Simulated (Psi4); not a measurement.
# InHCl2 (InCl2H), step by step

We compute a structure relaxation (singlet InHCl2, SVWN-RPA/def2-TZVP), then a single-point energy (doublet [InHCl2]+, USVWN-RPA/def2-TZVP), then a structure relaxation (doublet [InHCl2]+, USVWN-RPA/def2-TZVP), then the energy (singlet InHCl2, SVWN-RPA/def2-TZVP) of Cl2HIn. 

The calculation is run with Psi4 1.11.

## 1. The structure to begin with

InHCl2: 4 atoms, total charge 0, spin state singlet. SMILES: `[H][In]([Cl])[Cl]`. Geometry: a GFN2-xTB relaxation, a rough one for these elements and not checked as a minimum. The run starts from this shape.

Bond lengths: In1–Cl2 2.286 Å, In1–Cl3 2.286 Å, In1–H4 1.709 Å. Angles: Cl2–In1–Cl3 113.5°, Cl2–In1–H4 123.2°, Cl3–In1–H4 123.2°.

## 2. A geometry optimisation at SVWN-RPA/def2-TZVP (density fitting, core potential) (run 1)

calc.dat reads:

```
memory 1600 mb

molecule molecule1 {
  0 1
  In    -0.101990    -0.171200     0.000100
  Cl     2.182270    -0.073550     0.013530
  Cl    -1.103820     1.883910    -0.015020
  H     -0.976460    -1.639160     0.001390
  units angstrom
  symmetry c1
}


result, w = optimize("svwn/def2-TZVP", return_wfn=True)
```

Launch:

```console
$ psi4 calc.dat calc.out -n 1
```

calc.out:

```text
Psi4 1.11 release

gradient() will perform analytic gradient computation.

   => Loading Basis Set <=

    Name: DEF2-TZVP
    Role: ORBITAL
    Keyword: BASIS

    !!!  WARNING: ECP capability is in beta. Please check occupations closely.  !!!

         ---------------------------------------------------------
                                   SCF
                              RKS Reference
                        1 Threads,   1525 MiB Core
         ---------------------------------------------------------

  ==> Geometry <==

    Molecular point group: c1
    Full point group: C1

    Geometry (in Angstrom), charge = 0, multiplicity = 1:

       Center              X                  Y                   Z               Mass
    ------------   -----------------  -----------------  -----------------  -----------------
         IN          -0.236556000823    -0.397096233957     0.000310989779   114.903878776000
         CL           2.047703999177    -0.299446233957     0.013740989779    34.968852682000
         CL          -1.238386000823     1.658013766043    -0.014809010221    34.968852682000
         H           -1.111026000823    -1.865056233957     0.001600989779     1.007825032230

  Running in c1 symmetry.

  Rotational constants: A =      0.23086  B =      0.06590  C =      0.05126 [cm^-1]
  Rotational constants: A =   6920.95261  B =   1975.58712  C =   1536.88347 [MHz]
  Nuclear repulsion =  216.843821137578743

  Charge       = 0
  Multiplicity = 1
  Electrons    = 56
  Nalpha       = 28
  Nbeta        = 28

  ==> Algorithm <==

  SCF Algorithm Type is DF.
  DIIS enabled.
  MOM disabled.
  Fractional occupation disabled.
  Guess Type is SAD.
  Energy threshold   = 1.00e-08
  Density threshold  = 1.00e-08
  Integral threshold = 1.00e-12

  ==> Primary Basis <==

  Basis Set: DEF2-TZVP
    Blend: DEF2-TZVP
    Number of shells: 46
    Number of basis functions: 130
    Number of Cartesian functions: 149
    Spherical Harmonics?: true
    Max angular momentum: 3

  Core potential: DEF2-TZVP
    Number of shells: 4
    Number of ECP primitives: 18
    Number of ECP core electrons: 28
    Max angular momentum: 3

  ==> DFT Potential <==

   => LibXC <=

    Version 7.1.2

   => Composite Functional: SVWN <=

    Slater exchange
    Vosko, Wilk & Nusair (VWN5_RPA)

    Deriv               =              1
    GGA                 =          FALSE
    Meta                =          FALSE

    Exchange Hybrid     =          FALSE
    MP2 Hybrid          =          FALSE

   => Exchange Functionals <=

    1.0000         XC_LDA_X

   => Correlation Functionals <=

    1.0000   XC_LDA_C_VWN_RPA

   => LibXC Density Thresholds  <==

    XC_LDA_C_VWN_RPA:  1.00E-15
    XC_LDA_X:  1.00E-15

   => Molecular Quadrature <=

    Radial Scheme          =       TREUTLER
    Pruning Scheme         =           NONE
    Nuclear Scheme         =       TREUTLER

    Blocking Scheme        =         OCTREE
    BS radius alpha        =              1
    Pruning alpha          =              1
    Radial Points          =             75
    Spherical Points       =            302
    Total Points           =          87285
    Total Blocks           =            742
    Max Points             =            256
    Max Functions          =            124
    Weights Tolerance      =       1.00E-15

   => Loading Basis Set <=

    Name: (DEF2-TZVP AUX)
    Role: JKFIT
    Keyword: DF_BASIS_SCF

  ==> Integral Setup <==

  DFHelper Memory: AOs need 0.065 GiB; user supplied 1.060 GiB.
  SCF_SUBTYPE=INCORE selected. In-core MEM_DF algorithm will be used.
  Using in-core AOs.

  ==> MemDFJK: Density-Fitted J/K Matrices <==

    J tasked:                   Yes
    K tasked:                    No
    wK tasked:                   No
    Memory [MiB]:              1085
    Algorithm:                 Core
    Schwarz Cutoff:           1E-12
    Mask sparsity (%):       4.9704
    Fitting Condition:        1E-10

   => Auxiliary Basis Set <=

  Basis Set: (DEF2-TZVP AUX)
    Blend: DEF2-UNIVERSAL-JKFIT
    Number of shells: 128
    Number of basis functions: 492
    Number of Cartesian functions: 639
    Spherical Harmonics?: true
    Max angular momentum: 5

  Cached 100.0% of DFT collocation blocks in 0.057 [GiB].

  Minimum eigenvalue in the overlap matrix is 2.7242912119E-03.
  Reciprocal condition number of the overlap matrix is 6.4731481925E-04.
    Using symmetric orthogonalization.

  ==> Pre-Iterations <==

  SCF Guess: Superposition of Atomic Densities via on-the-fly atomic UHF (no occupation information).

   -------------------------
    Irrep   Nso     Nmo
   -------------------------
     A        130     130
   -------------------------
    Total     130     130
   -------------------------

  ==> Iterations <==

                           Total Energy        Delta E     RMS |[F,P]|

[... 1 line left out ...]
   @DF-RKS iter   1: -1108.85569238285416   -5.93958e-01   5.81962e-03 ADIIS/DIIS
[... 3 lines left out ...]
   @DF-RKS iter   5: -1109.09928884589999   -1.27355e-03   1.58182e-04 ADIIS/DIIS
[... 3 lines left out ...]
   @DF-RKS iter   9: -1109.09960340863836   -2.49292e-09   5.18835e-07 DIIS
[... 3 lines left out ...]
  Energy and wave function converged.
[... 37 lines left out ...]
    One-Electron Energy =               -2038.8585431564499686
[... 3 lines left out ...]
    VV10 Nonlocal Energy =                  0.0000000000000000
[... 17 lines left out ...]
 Dipole Z            :          0.0195086           -0.0189437            0.0005649
[... 131 lines left out ...]
	   Step    Total Energy     Delta E     Max Force     RMS Force      Max Disp      RMS Disp   ~
[... 132 lines left out ...]
                           Total Energy        Delta E     RMS |[F,P]|
[... 4 lines left out ...]
   @DF-RKS iter   3: -1109.09975253753782   -1.47788e-04   1.34189e-05 DIIS
[... 3 lines left out ...]
   @DF-RKS iter   7: -1109.09975430923373   -7.34417e-11   2.45848e-08 DIIS
[... 14 lines left out ...]
  @DF-RKS Final Energy: -1109.09975430923873
[... 6 lines left out ...]
    DFT Exchange-Correlation Energy =     -71.4015865044410845
[... 17 lines left out ...]
 Dipole X            :        -15.2069070           14.7319749           -0.4749321
[... 89 lines left out ...]
	                                 ==> Convergence Check <==
[... 75 lines left out ...]
    Weights Tolerance      =       1.00E-15
[... 34 lines left out ...]
   @DF-RKS iter   2: -1109.09978826296287    1.05353e-06   1.76763e-05 DIIS
[... 3 lines left out ...]
   @DF-RKS iter   6: -1109.09979130262059   -2.01680e-10   3.42724e-08 DIIS
[... 14 lines left out ...]
  @DF-RKS Final Energy: -1109.09979130262832
[... 6 lines left out ...]
    DFT Exchange-Correlation Energy =     -71.4010837235538531
[... 17 lines left out ...]
 Dipole X            :        -15.4136226           14.9275660           -0.4860566
[... 89 lines left out ...]
	                                 ==> Convergence Check <==
[... 75 lines left out ...]
    Weights Tolerance      =       1.00E-15
[... 34 lines left out ...]
   @DF-RKS iter   2: -1109.09855171762229    8.78638e-05   1.74930e-04 ADIIS/DIIS
[... 3 lines left out ...]
   @DF-RKS iter   6: -1109.09880861908641   -2.53801e-08   3.52736e-07 DIIS
[... 3 lines left out ...]
  Energy and wave function converged.
[... 17 lines left out ...]
    One-Electron Energy =               -2040.9330165115029558
[... 3 lines left out ...]
    VV10 Nonlocal Energy =                  0.0000000000000000
[... 17 lines left out ...]
 Dipole Z            :          3.4146848           -3.2459411            0.1687437
[... 94 lines left out ...]
	   Step    Total Energy     Delta E     Max Force     RMS Force      Max Disp      RMS Disp
[... 101 lines left out ...]
   @DF-RKS iter   0: -1109.10174160524048   -1.10910e+03   5.68239e-04
[... 3 lines left out ...]
   @DF-RKS iter   4: -1109.09973738638109   -2.53971e-07   2.48977e-06 DIIS
[... 3 lines left out ...]
   @DF-RKS iter   8: -1109.09973744098920   -1.09139e-11   4.38676e-09 DIIS
[... 17 lines left out ...]
    Nuclear Repulsion Energy =            217.2645294299399552
[... 3 lines left out ...]
    Empirical Dispersion Energy =           0.0000000000000000
[... 17 lines left out ...]
 Dipole Y            :        -26.4537995           25.6083501           -0.8454494
[... 90 lines left out ...]
	Measures of convergence in internal coordinates in au.
[... 93 lines left out ...]
                           Total Energy        Delta E     RMS |[F,P]|
[... 4 lines left out ...]
   @DF-RKS iter   3: -1109.09980105812883   -1.58569e-05   1.67116e-06 DIIS
[... 3 lines left out ...]
   @DF-RKS iter   7: -1109.09980107993806   -1.45519e-11   3.51528e-09 DIIS
[... 17 lines left out ...]
    Nuclear Repulsion Energy =            217.3259620098444316
[... 3 lines left out ...]
    Empirical Dispersion Energy =           0.0000000000000000
[... 17 lines left out ...]
 Dipole Y            :        -26.4421156           25.5978896           -0.8442260
[... 90 lines left out ...]
	Measures of convergence in internal coordinates in au.
[... 93 lines left out ...]
                           Total Energy        Delta E     RMS |[F,P]|
[... 4 lines left out ...]
   @DF-RKS iter   3: -1109.09980444714370   -2.59649e-07   4.87074e-07 DIIS
[... 3 lines left out ...]
  Energy and wave function converged.
[... 11 lines left out ...]
       1A   -100.311119     2A   -100.311118     3A     -9.147751
       4A     -9.147742     5A     -7.003875     6A     -7.003874
       7A     -6.998596     8A     -6.998595     9A     -6.997350
[... 5 lines of this table left out ...]
      25A     -0.321663    26A     -0.307227    27A     -0.301257
      28A     -0.300037

    Virtual:

      29A     -0.123412    30A     -0.119745    31A     -0.042580
      32A      0.027916    33A      0.038969    34A      0.041057
      35A      0.058221    36A      0.059259    37A      0.098150
[... 30 lines of this table left out ...]
     128A     38.715781   129A     38.716592   130A    125.133023

    Final Occupation by Irrep:
              A
    DOCC [    28 ]
    NA   [    28 ]
    NB   [    28 ]

  @DF-RKS Final Energy: -1109.09980444919142

   => Energetics <=

    Nuclear Repulsion Energy =            217.2519963591353758
    One-Electron Energy =               -2039.7083289218548998
    Two-Electron Energy =                 784.7575902646174200
    DFT Exchange-Correlation Energy =     -71.4010621510892776
    Empirical Dispersion Energy =           0.0000000000000000
    VV10 Nonlocal Energy =                  0.0000000000000000
    Total Energy =                      -1109.0998044491914243

Computation Completed

Properties will be evaluated at   0.000000,   0.000000,   0.000000 [a0]

Properties computed using the SCF density matrix

 Multipole Moments:

 ------------------------------------------------------------------------------------
     Multipole            Electronic (a.u.)      Nuclear  (a.u.)        Total (a.u.)
 ------------------------------------------------------------------------------------

 L = 1.  Multiply by 2.5417464519 to convert [e a0] to [Debye]
 Dipole X            :        -15.7133438           15.2122376           -0.5011062
 Dipole Y            :        -26.3779002           25.5367032           -0.8411970
 Dipole Z            :          0.0282261           -0.0272663            0.0009597
 Magnitude           :                                                    0.9791429

 ------------------------------------------------------------------------------------

	total time  =          1 seconds =       0.02 minutes

         ------------------------------------------------------------
                                   SCF GRAD
         ------------------------------------------------------------

  ==> Geometry <==

    Molecular point group: c1
    Full point group: C1

    Geometry (in Angstrom), charge = 0, multiplicity = 1:

       Center              X                  Y                   Z               Mass
    ------------   -----------------  -----------------  -----------------  -----------------
         IN          -0.247161721964    -0.414909274172     0.000438232548   114.903878776000
         CL           2.038131569666    -0.254149337577     0.013296833275    34.968852682000
         CL          -1.193995297435     1.671197464536    -0.014784742575    34.968852682000
         H           -1.109951006204    -1.863282010718     0.001662849721     1.007825032230

  Nuclear repulsion =  217.251996359135376

   => Molecular Quadrature <=

    Radial Scheme          =       TREUTLER
    Pruning Scheme         =           NONE
    Nuclear Scheme         =       TREUTLER

    Blocking Scheme        =         OCTREE
    BS radius alpha        =              1
    Pruning alpha          =              1
    Radial Points          =             75
    Spherical Points       =            302
    Total Points           =          87266
    Total Blocks           =            743
    Max Points             =            256
    Max Functions          =            124
    Weights Tolerance      =       1.00E-15

  -Total Gradient:
     Atom            X                  Y                   Z
    ------   -----------------  -----------------  -----------------
       1        0.000092030706     0.000148360130     0.000006263759
       2        0.000106233415     0.000149392969    -0.000001978466
       3        0.000079124886     0.000167972944    -0.000002225213
       4        0.000084016078     0.000140954023    -0.000002935771

	total time  =          2 seconds =       0.03 minutes

    			-----------------------------------------

    			 OPTKING 3.0: for geometry optimizations

    			        with contributions from

    			-----------------------------------------

	                            ===> Fragment 1 <==

	 Z (Atomic Numbers)          Masses                          Geom
	      49.000000            114.903879        -0.46706796 -0.78406490  0.00082814
	      17.000000            34.968853          3.85151047 -0.48027264  0.02512737
	      17.000000            34.968853         -2.25632411  3.15810551 -0.02793911
	       1.000000             1.007825         -2.09750341 -3.52109269  0.00314233

	 - Coordinate -           - BOHR/RAD -       - ANG/DEG -
	 R(1,2)           =         4.329319           2.290977
	 R(1,3)           =         4.329315           2.290975
	 R(1,4)           =         3.185851           1.685880
[... 5 lines of this table left out ...]
	 O(4,1,2,3)       =        -0.000178          -0.010180

	        --- Internal Coordinate Step in ANG or DEG, aJ/ANG or AJ/DEG ---
	-------------------------------------------------------------------------------
	           Coordinate      Previous         Force          Change          New
	           ----------      --------        ------          ------        ------
	               R(1,2)       2.29098       -0.00013       -0.00005       2.29092
	               R(1,3)       2.29098       -0.00016       -0.00007       2.29091
	               R(1,4)       1.68588       -0.00010       -0.00006       1.68582
[... 5 lines of this table left out ...]
	           O(4,1,2,3)      -0.01018        0.00000        0.01070       0.00052
	-------------------------------------------------------------------------------

	                                 ==> Convergence Check <==

	Measures of convergence in internal coordinates in au.

	Criteria marked as inactive (o), active & met (*), and active & unmet ( ).

	----------------------------------------------------------------------------------------------
	   Step    Total Energy     Delta E     Max Force     RMS Force      Max Disp      RMS Disp
	----------------------------------------------------------------------------------------------
	  Convergence Criteria     1.00e-06 *    3.00e-04 *             o    1.20e-03 *             o
	----------------------------------------------------------------------------------------------
	     7   -1109.09980445   -3.37e-06      1.95e-05 *    1.03e-05 o    2.13e-04 *    1.50e-04 o  ~
	----------------------------------------------------------------------------------------------

Next Geometry in Ang
	Fragment 1 (Ang)

	   In  -0.2472005255  -0.4149702950   0.0003363575
	   Cl   2.0380272896  -0.2540350872   0.0133243889
	   Cl  -1.1938439683   1.6711517077  -0.0147549309
	    H  -1.1099592517  -1.8632894834   0.0017073574

    Final optimized geometry and variables:
    Molecular point group: c1
    Full point group: C1

    Geometry (in Angstrom), charge = 0, multiplicity = 1:

    IN          -0.247161721964    -0.414909274172     0.000438232548
    CL           2.038131569666    -0.254149337577     0.013296833275
    CL          -1.193995297435     1.671197464536    -0.014784742575
    H           -1.109951006204    -1.863282010718     0.001662849721

    Psi4 run time: 0:00:22.83

[set-up sections that repeat, and orbital energies of the middle runs, are left out above]
```

On the terminal:

```text
Optimizer: Optimization complete!
```

Run time: 24 s. Hardware: 1 thread of Intel Xeon 6975P-C (Granite Rapids), shared host; peak memory 0.41 GiB.

Step by step:

```
step  energy from the first frame kept (eV)  largest force (eV/Å)
   0                                 0.0000                0.4078
   1                                -0.0041                0.0557
   2                                -0.0051                0.0431
   3                                 0.0216                0.3377
   4                                -0.0036                0.0944
   5                                -0.0054                0.0165
   6                                -0.0055                0.0096
```

After the run. Bond lengths: In1–Cl2 2.291 Å, In1–Cl3 2.291 Å, In1–H4 1.686 Å. Angles: Cl2–In1–Cl3 110.4°, Cl2–In1–H4 124.8°, Cl3–In1–H4 124.8°.

## 3. The doublet cation: the energy at USVWN-RPA/def2-TZVP (density fitting, core potential) (run 2)

job.in reads:

```
memory 1600 mb

molecule system {
  1 2
  In
  Cl 1 2.290977
  Cl 1 2.290975 2 110.38974
  H 1 1.68588 3 124.80525 2 -179.98763
  symmetry c1
}

set basis def2-TZVP
set reference uks

e, wfn = energy('svwn', return_wfn=True)
```

Launch:

```console
$ psi4 -n 1 job.in job.out
```

job.out, cut to the lines that bear on the results:

```text
[...]
    !!!  WARNING: ECP capability is in beta. Please check occupations closely.  !!!
[...]
  Running in c1 symmetry.
[...]
  Nuclear repulsion =  217.251993080858739
[...]
  Multiplicity = 2
[...]
  Nalpha       = 28
  Nbeta        = 27
[...]
    Number of basis functions: 130
[...]
   @DF-UKS iter   1: -1108.49726528927431   -3.02312e-01   5.10135e-03 ADIIS/DIIS
[...]
   @DF-UKS iter  20: -1108.68826117520030   -1.67788e-07   9.83501e-08 DIIS
[...]
   @S^2 Observed:                7.518850423E-01
[...]
  @DF-UKS Final Energy: -1108.68826117520030
   => Energetics <=
    Nuclear Repulsion Energy =            217.2519930808587389
    One-Electron Energy =               -2026.4460698410439363
    Two-Electron Energy =                 771.5609259218074385
    DFT Exchange-Correlation Energy =     -71.0551103368225370
    Empirical Dispersion Energy =           0.0000000000000000
    VV10 Nonlocal Energy =                  0.0000000000000000
    Total Energy =                      -1108.6882611752002958
[...]
```

Run time: 6.6 s. Hardware: 1 thread of Intel Xeon 6975P-C (Granite Rapids), shared host; peak memory 0.33 GiB.

(Continued in part 2 of 2.)
